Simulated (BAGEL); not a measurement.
**C2H4AlFO (SMILES C=C[O][AlH][F]) at B3LYP/6-31G(d) (density fitting with qzvpp-jkfit, spherical functions)**

What is the energy change on altering one bond length of C2H4AlFO at B3LYP/6-31G* (density fitting with qzvpp-jkfit, spherical functions)? 

Program for the calculation: BAGEL 1.2.2.

### 1 The structure to begin with

The species is C2H4AlFO (9 atoms), meant as a singlet with charge 0. SMILES: `C=C[O][AlH][F]`. The coordinates come from a PBE0-D4/def2-TZVP relaxation. This is one conformer, not always the lowest.

Bond lengths: C1–C2 1.325 Å, C2–O3 1.346 Å, O3–Al4 1.684 Å, Al4–F5 1.640 Å, C1–H6 1.083 Å, C1–H7 1.081 Å, C2–H8 1.090 Å, Al4–H9 1.565 Å. Angles: C1–C2–O3 123.2°, C2–O3–Al4 137.8°, O3–Al4–F5 116.4°, C1–C2–H8 121.1°, O3–C2–H8 115.7°, C2–C1–H6 121.4°, C2–C1–H7 119.7°, O3–Al4–H9 123.2°, F5–Al4–H9 120.5°, H6–C1–H7 119.0°.

### 2 The energy at B3LYP/6-31G(d) (density fitting with qzvpp-jkfit, spherical functions)

Contents of job.json:

```json
{ "bagel": [

{
  "title": "molecule",
  "basis": "6-31gs.json",
  "df_basis": "qzvpp-jkfit",
  "angstrom": true,
  "geometry": [
    { "atom": "C", "xyz": [      -1.562000,      -0.360100,       1.103900 ] },
    { "atom": "C", "xyz": [      -0.728000,      -0.312900,       0.075500 ] },
    { "atom": "O", "xyz": [       0.490300,       0.256500,       0.139600 ] },
    { "atom": "Al", "xyz": [       1.800800,       0.519300,      -0.884800 ] },
    { "atom": "F", "xyz": [       3.087600,       1.301600,      -0.235000 ] },
    { "atom": "H", "xyz": [      -1.297700,       0.065300,       2.064100 ] },
    { "atom": "H", "xyz": [      -2.527700,      -0.832200,       0.988500 ] },
    { "atom": "H", "xyz": [      -0.999000,      -0.743100,      -0.888800 ] },
    { "atom": "H", "xyz": [       1.824300,       0.059200,      -2.380300 ] }
  ]
},

{ "title": "ks", "xc_func": "b3lyp" },

{ "title": "print", "file": "orbitals.molden", "orbitals": true }

]}
```

The basis set 6-31G* is read from a file made from the Basis Set Exchange's data (not shown).

On the command line:

```
BAGEL_NUM_THREADS=1 BAGEL job.json > job.out
```

What it wrote:

```text
* using 1 threads per process

  ===============================================================
  ===============================================================

  *** Geometry ***

  { "atom" : "C", "xyz" : [     -2.951752,     -0.680490,      2.086069 ] },
  { "atom" : "C", "xyz" : [     -1.375721,     -0.591295,      0.142674 ] },
  { "atom" : "O", "xyz" : [      0.926533,      0.484715,      0.263806 ] },
  { "atom" : "Al", "xyz" : [      3.403019,      0.981335,     -1.672030 ] },
  { "atom" : "F", "xyz" : [      5.834718,      2.459668,     -0.444086 ] },
  { "atom" : "H", "xyz" : [     -2.452298,      0.123399,      3.900584 ] },
  { "atom" : "H", "xyz" : [     -4.776661,     -1.572630,      1.867994 ] },
  { "atom" : "H", "xyz" : [     -1.887836,     -1.404255,     -1.679589 ] },
  { "atom" : "H", "xyz" : [      3.447427,      0.111872,     -4.498115 ] },

  Number of auxiliary basis functions:      504

  Since a DF basis is specified, we compute 2- and 3-index integrals:
    o Being stored without compression. Storage requirement is 0.027 GB

  Number of basis functions:       82
  Number of electrons      :       46

    * METHOD: MOLECULE                             0.22

  *** Kohn-Sham DFT ***

    * Removing 15927 points whose weight is below 1.00e-10
    * Grid points: 118227

  === Nuclear Repulsion ===
   201.7230381558

       - DIIS with orbital gradients will be used.

  === KS iteration (b3lyp / 6-31gs.json) ===
      0       -457.06288300          0.16783567           0.33
      1       -397.67414637          0.18738977           0.31
      2       -375.14516900          0.17518725           0.31
      3       -442.94968475          0.17541092           0.31
      4       -473.56950586          0.14416256           0.31
      5       -494.40428771          0.05436336           0.31
      6       -494.69915778          0.04244880           0.31
      7       -496.08970370          0.01386514           0.31
      8       -496.14939594          0.01035320           0.31
      9       -496.19718738          0.00146533           0.31
     10       -496.19845286          0.00038714           0.32
     11       -496.19853296          0.00021367           0.31
     12       -496.19855108          0.00005522           0.31
     13       -496.19855246          0.00000964           0.31
     14       -496.19855250          0.00000367           0.31
     15       -496.19855250          0.00000197           0.31
     16       -496.19855250          0.00000037           0.31
     17       -496.19855251          0.00000024           0.31
     18       -496.19855251          0.00000006           0.32
     19       -496.19855251          0.00000001           0.32
     20       -496.19855251          0.00000001           0.31
    * SCF iteration converged.

    * Permanent dipole moment:
           (    0.334124,     0.310204,     0.498101) a.u.

    * METHOD: KS                                   7.09

    * METHOD: PRINT                                0.01

  ===============================================================
```

Wall time 7.5 s (1 thread of Arm Neoverse V2, shared host); peak memory 0.47 GiB.

### 3 The distorted shape

Contents of job.json:

```json
{ "bagel" : [

{
  "title" : "molecule",
  "basis" : "6-31gs.json",
  "df_basis" : "qzvpp-jkfit",
  "angstrom" : "true",
  "geometry" : [
    { "atom" : "C", "xyz" : [      -1.694140,      -0.572784,       0.623836 ] },
    { "atom" : "C", "xyz" : [      -0.860140,      -0.525584,      -0.404564 ] },
    { "atom" : "O", "xyz" : [       0.358160,       0.043816,      -0.340464 ] },
    { "atom" : "Al", "xyz" : [       1.668660,       0.306616,      -1.364864 ] },
    { "atom" : "F", "xyz" : [       2.955460,       1.088916,      -0.715064 ] },
    { "atom" : "H", "xyz" : [      -1.297700,       0.065300,       2.064100 ] },
    { "atom" : "H", "xyz" : [      -2.659840,      -1.044884,       0.508436 ] },
    { "atom" : "H", "xyz" : [      -1.131140,      -0.955784,      -1.368864 ] },
    { "atom" : "H", "xyz" : [       1.692160,      -0.153484,      -2.860364 ] }
  ]
},

{
  "title" : "ks",
  "xc_func" : "b3lyp"
},

{
  "title" : "print",
  "file" : "orbitals.molden",
  "orbitals" : "true"
}

]}
```

The basis set 6-31G* is read from a file made from the Basis Set Exchange's data (not shown).

On the command line:

```
BAGEL_NUM_THREADS=1 BAGEL job.json > job.out
```

What it wrote:

```text
* using 1 threads per process

  ===============================================================
  ===============================================================

  *** Geometry ***

  { "atom" : "C", "xyz" : [     -3.201461,     -1.082405,      1.178879 ] },
  { "atom" : "C", "xyz" : [     -1.625429,     -0.993210,     -0.764515 ] },
  { "atom" : "O", "xyz" : [      0.676824,      0.082800,     -0.643384 ] },
  { "atom" : "Al", "xyz" : [      3.153310,      0.579420,     -2.579219 ] },
  { "atom" : "F", "xyz" : [      5.585010,      2.057753,     -1.351275 ] },
  { "atom" : "H", "xyz" : [     -2.452298,      0.123399,      3.900584 ] },
  { "atom" : "H", "xyz" : [     -5.026369,     -1.974545,      0.960805 ] },
  { "atom" : "H", "xyz" : [     -2.137545,     -1.806170,     -2.586778 ] },
  { "atom" : "H", "xyz" : [      3.197719,     -0.290043,     -5.405305 ] },

  Number of auxiliary basis functions:      504

  Since a DF basis is specified, we compute 2- and 3-index integrals:
    o Being stored without compression. Storage requirement is 0.027 GB

  Number of basis functions:       82
  Number of electrons      :       46

    * METHOD: MOLECULE                             0.22

  *** Kohn-Sham DFT ***

    * Removing 15409 points whose weight is below 1.00e-10
    * Grid points: 118745

  === Nuclear Repulsion ===
   200.1243604104

       - DIIS with orbital gradients will be used.

  === KS iteration (b3lyp / 6-31gs.json) ===
      0       -457.12800629          0.16182670           0.32
      1       -401.94171379          0.18441489           0.31
      2       -376.23536447          0.17478955           0.31
      3       -444.13769447          0.16765346           0.31
      4       -470.55217016          0.16108064           0.32
      5       -493.87513947          0.05983663           0.31
      6       -491.30263265          0.05853377           0.31
      7       -492.16102290          0.07414603           0.31
      8       -495.95078627          0.01872208           0.32
      9       -496.00374716          0.01633584           0.31
     10       -496.10863239          0.00453589           0.31
     11       -496.11906979          0.00081097           0.31
     12       -496.11957871          0.00031755           0.31
     13       -496.11963179          0.00008211           0.31
     14       -496.11963371          0.00005796           0.31
     15       -496.11963506          0.00001423           0.31
     16       -496.11963514          0.00000416           0.31
     17       -496.11963514          0.00000107           0.31
     18       -496.11963514          0.00000058           0.31
     19       -496.11963514          0.00000012           0.31
     20       -496.11963514          0.00000008           0.31
     21       -496.11963514          0.00000001           0.31
     22       -496.11963514          0.00000001           0.31
    * SCF iteration converged.

    * Permanent dipole moment:
           (    0.350566,     0.365992,     0.649595) a.u.

    * METHOD: KS                                   7.70

    * METHOD: PRINT                                0.01

  ===============================================================
```

It took 8.1 s on 1 thread of Arm Neoverse V2, shared host; peak memory 0.47 GiB.

### 4 Outcome

At B3LYP/6-31G* (density fitting with qzvpp-jkfit, spherical functions):

| quantity | value |
| --- | --- |
| first shape: total energy | -496.19855 Eh |
| first shape: dipole moment | 1.72 D |
| first shape: HOMO energy | -6.40 eV |
| first shape: LUMO energy | -0.76 eV |
| first shape: HOMO–LUMO gap | 5.64 eV |
| distorted shape: total energy | -496.11964 Eh |
| distorted shape: dipole moment | 2.09 D |
| distorted shape: HOMO energy | -6.54 eV |
| distorted shape: LUMO energy | -0.79 eV |
| distorted shape: HOMO–LUMO gap | 5.75 eV |
| energy change with the C1–H6 bond stretched from 1.083 to 1.624 Å | 2.147 eV |

**Reading.** With the C1–H6 bond stretched from 1.083 to 1.624 Å the energy rises by 2.15 eV (50 kcal/mol). The first shape isn't relaxed at this level, so the change isn't measured from a minimum.
